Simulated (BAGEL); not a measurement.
# CH4BBrO (SMILES CB(O)Br) at HF/STO-3G (density fitting with qzvpp-jkfit)

What is the vertical ionisation energy of CH4BBrO at HF/STO-3G (density fitting with qzvpp-jkfit)? 

Program for the calculation: BAGEL 1.2.2.

4 further runs of the same task are left out: 3 that didn't finish, 1 set aside as unsound or not needed.

## Step 1: The structure to begin with

CH4BBrO: 8 atoms, total charge 0, spin state singlet. As SMILES, `CB(O)Br`. The coordinates come from a PBE0-D4/def2-TZVP relaxation. This is one conformer, not always the lowest.

Bond lengths: C1–B2 1.554 Å, B2–O3 1.344 Å, B2–Br4 1.955 Å, C1–H5 1.091 Å, C1–H6 1.094 Å, C1–H7 1.094 Å, O3–H8 0.962 Å. Angles: C1–B2–O3 122.1°, C1–B2–Br4 119.9°, O3–B2–Br4 118.1°, B2–C1–H5 111.8°, B2–C1–H6 110.5°, B2–C1–H7 110.5°, B2–O3–H8 113.9°, H5–C1–H6 108.9°, H5–C1–H7 108.9°, H6–C1–H7 106.0°.

## Step 2: A single-point energy at HF/STO-3G (density fitting with qzvpp-jkfit)

Contents of input.json:

```json
{ "bagel": [

{
  "title": "molecule",
  "basis": "sto-3g",
  "df_basis": "qzvpp-jkfit",
  "angstrom": true,
  "geometry": [
    { "atom": "C", "xyz": [      -0.157500,       1.030000,      -0.016200 ] },
    { "atom": "B", "xyz": [       0.058600,      -0.507900,      -0.065800 ] },
    { "atom": "O", "xyz": [       0.692300,      -1.171800,       0.916700 ] },
    { "atom": "Br", "xyz": [      -0.601000,      -1.534600,      -1.593500 ] },
    { "atom": "H", "xyz": [       0.258300,       1.468600,       0.892300 ] },
    { "atom": "H", "xyz": [       0.304000,       1.509100,      -0.884400 ] },
    { "atom": "H", "xyz": [      -1.223400,       1.268900,      -0.070100 ] },
    { "atom": "H", "xyz": [       0.760700,      -2.119300,       0.765200 ] }
  ]
},

{ "title": "hf" },

{ "title": "print", "file": "orbitals.molden", "orbitals": true }

]}
```

Started as:

```console
$ BAGEL_NUM_THREADS=1 BAGEL input.json > input.out
```

Standard output:

```text
* using 1 threads per process

  ===============================================================
  ===============================================================

  *** Geometry ***

  { "atom" : "C", "xyz" : [     -0.297632,      1.946418,     -0.030614 ] },
  { "atom" : "B", "xyz" : [      0.110738,     -0.959792,     -0.124344 ] },
  { "atom" : "O", "xyz" : [      1.308257,     -2.214381,      1.732312 ] },
  { "atom" : "Br", "xyz" : [     -1.135725,     -2.899974,     -3.011279 ] },
  { "atom" : "H", "xyz" : [      0.488116,      2.775252,      1.686203 ] },
  { "atom" : "H", "xyz" : [      0.574477,      2.851786,     -1.671274 ] },
  { "atom" : "H", "xyz" : [     -2.311891,      2.397873,     -0.132470 ] },
  { "atom" : "H", "xyz" : [      1.437515,     -4.004897,      1.446018 ] },

  Number of auxiliary basis functions:      565

  Since a DF basis is specified, we compute 2- and 3-index integrals:
    o Being stored without compression. Storage requirement is 0.006 GB

  Number of basis functions:       37
  Number of electrons      :       58

    * METHOD: MOLECULE                             0.28

  *** RHF ***

  === Nuclear Repulsion ===
   219.0955069581

      * DIIS with orbital gradients will be used.

  === RHF iteration (sto-3g) ===
      0      -2682.64843965          0.01219958           0.06
      1      -2682.71679902          0.00428365           0.04
      2      -2682.72393309          0.00087821           0.04
      3      -2682.72446253          0.00010951           0.04
      4      -2682.72447294          0.00003188           0.04
      5      -2682.72447408          0.00000626           0.04
      6      -2682.72447413          0.00000164           0.04
      7      -2682.72447413          0.00000030           0.04
      8      -2682.72447413          0.00000011           0.04
      9      -2682.72447413          0.00000004           0.04
     10      -2682.72447413          0.00000001           0.04
    * SCF iteration converged.

    * Permanent dipole moment:
           (   -0.235193,     0.086046,    -0.411274) a.u.

    * METHOD: HF                                   0.64

    * METHOD: PRINT                                0.00

  ===============================================================
```

Wall time 1.1 s (1 thread of Arm Neoverse V1, shared host); peak memory 0.085 GiB.

## Step 3: The doublet cation

Contents of input.json:

```json
{ "bagel" : [

{
  "title" : "molecule",
  "basis" : "sto-3g",
  "df_basis" : "qzvpp-jkfit",
  "angstrom" : "true",
  "geometry" : [
    { "atom" : "C", "xyz" : [      -0.157500,       1.030000,      -0.016200 ] },
    { "atom" : "B", "xyz" : [       0.058600,      -0.507900,      -0.065800 ] },
    { "atom" : "O", "xyz" : [       0.692300,      -1.171800,       0.916700 ] },
    { "atom" : "Br", "xyz" : [      -0.601000,      -1.534600,      -1.593500 ] },
    { "atom" : "H", "xyz" : [       0.258300,       1.468600,       0.892300 ] },
    { "atom" : "H", "xyz" : [       0.304000,       1.509100,      -0.884400 ] },
    { "atom" : "H", "xyz" : [      -1.223400,       1.268900,      -0.070100 ] },
    { "atom" : "H", "xyz" : [       0.760700,      -2.119300,       0.765200 ] }
  ]
},

{ "title" : "uhf", "charge" : 1, "nopen" : 1 },

{ "title" : "print", "file" : "orbitals.molden", "orbitals" : "true" }

]}
```

Started as:

```console
$ BAGEL_NUM_THREADS=1 BAGEL input.json > input.out
```

Standard output:

```text
* using 1 threads per process

  ===============================================================
  ===============================================================

  *** Geometry ***

  { "atom" : "C", "xyz" : [     -0.297632,      1.946418,     -0.030614 ] },
  { "atom" : "B", "xyz" : [      0.110738,     -0.959792,     -0.124344 ] },
  { "atom" : "O", "xyz" : [      1.308257,     -2.214381,      1.732312 ] },
  { "atom" : "Br", "xyz" : [     -1.135725,     -2.899974,     -3.011279 ] },
  { "atom" : "H", "xyz" : [      0.488116,      2.775252,      1.686203 ] },
  { "atom" : "H", "xyz" : [      0.574477,      2.851786,     -1.671274 ] },
  { "atom" : "H", "xyz" : [     -2.311891,      2.397873,     -0.132470 ] },
  { "atom" : "H", "xyz" : [      1.437515,     -4.004897,      1.446018 ] },

  Number of auxiliary basis functions:      565

  Since a DF basis is specified, we compute 2- and 3-index integrals:
    o Being stored without compression. Storage requirement is 0.006 GB

  Number of basis functions:       37
  Number of electrons      :       58

    * METHOD: MOLECULE                             0.28

  *** Open-shell HF ***

  === Nuclear Repulsion ===
   219.0955069581

      * DIIS with orbital gradients will be used.

  === UHF iteration (sto-3g) ===
      0      -2682.26434407          0.03124002           0.09
      1      -2682.38093508          0.01735108           0.08
      2      -2682.41314207          0.00716910           0.08
      3      -2682.42345431          0.00320506           0.08
      4      -2682.43255790          0.00176864           0.08
      5      -2682.43658942          0.00119014           0.08
      6      -2682.43908840          0.00072513           0.08
      7      -2682.44004882          0.00043404           0.08
      8      -2682.44013592          0.00007988           0.08
      9      -2682.44014916          0.00001984           0.08
     10      -2682.44015079          0.00000794           0.08
     11      -2682.44015154          0.00000267           0.08
     12      -2682.44015173          0.00000150           0.08
     13      -2682.44015180          0.00000092           0.09
     14      -2682.44015183          0.00000043           0.08
     15      -2682.44015184          0.00000024           0.08
     16      -2682.44015184          0.00000012           0.08
     17      -2682.44015184          0.00000005           0.08
     18      -2682.44015184          0.00000002           0.08
     19      -2682.44015184          0.00000001           0.08
     20      -2682.44015184          0.00000001           0.08
     21      -2682.44015184          0.00000001           0.08
     22      -2682.44015184          0.00000001           0.08
     23      -2682.44015184          0.00000001           0.08
    * SCF iteration converged.

    * S^2 (UHF) is 0.7519

    * Permanent dipole moment:
           (    0.012799,     0.499354,     0.171175) a.u.

    * METHOD: UHF                                  2.10

    * METHOD: PRINT                                0.00

  ===============================================================
```

Run time: 2.5 s. Hardware: 1 thread of Arm Neoverse V1, shared host; peak memory 0.085 GiB.

## Step 4: What came out

Level: HF/STO-3G (density fitting with qzvpp-jkfit).

| quantity | value |
| --- | --- |
| singlet CH4BBrO: total energy | -2682.72447 Eh |
| singlet CH4BBrO: dipole moment | 1.22 D |
| singlet CH4BBrO: HOMO energy | -8.42 eV |
| singlet CH4BBrO: LUMO energy | 7.83 eV |
| singlet CH4BBrO: HOMO–LUMO gap | 16.25 eV |
| doublet cation: total energy | -2682.44015 Eh |
| doublet cation: ⟨S²⟩ | 0.752 |
| vertical ionisation energy (to the doublet cation) | 7.737 eV |

What this shows: The vertical ionisation energy comes to 7.74 eV (178 kcal/mol). The negative HOMO energy of the first species, 8.42 eV, lies 0.68 eV above that difference. In a minimal basis such a difference can be off by several eV, whatever the method.
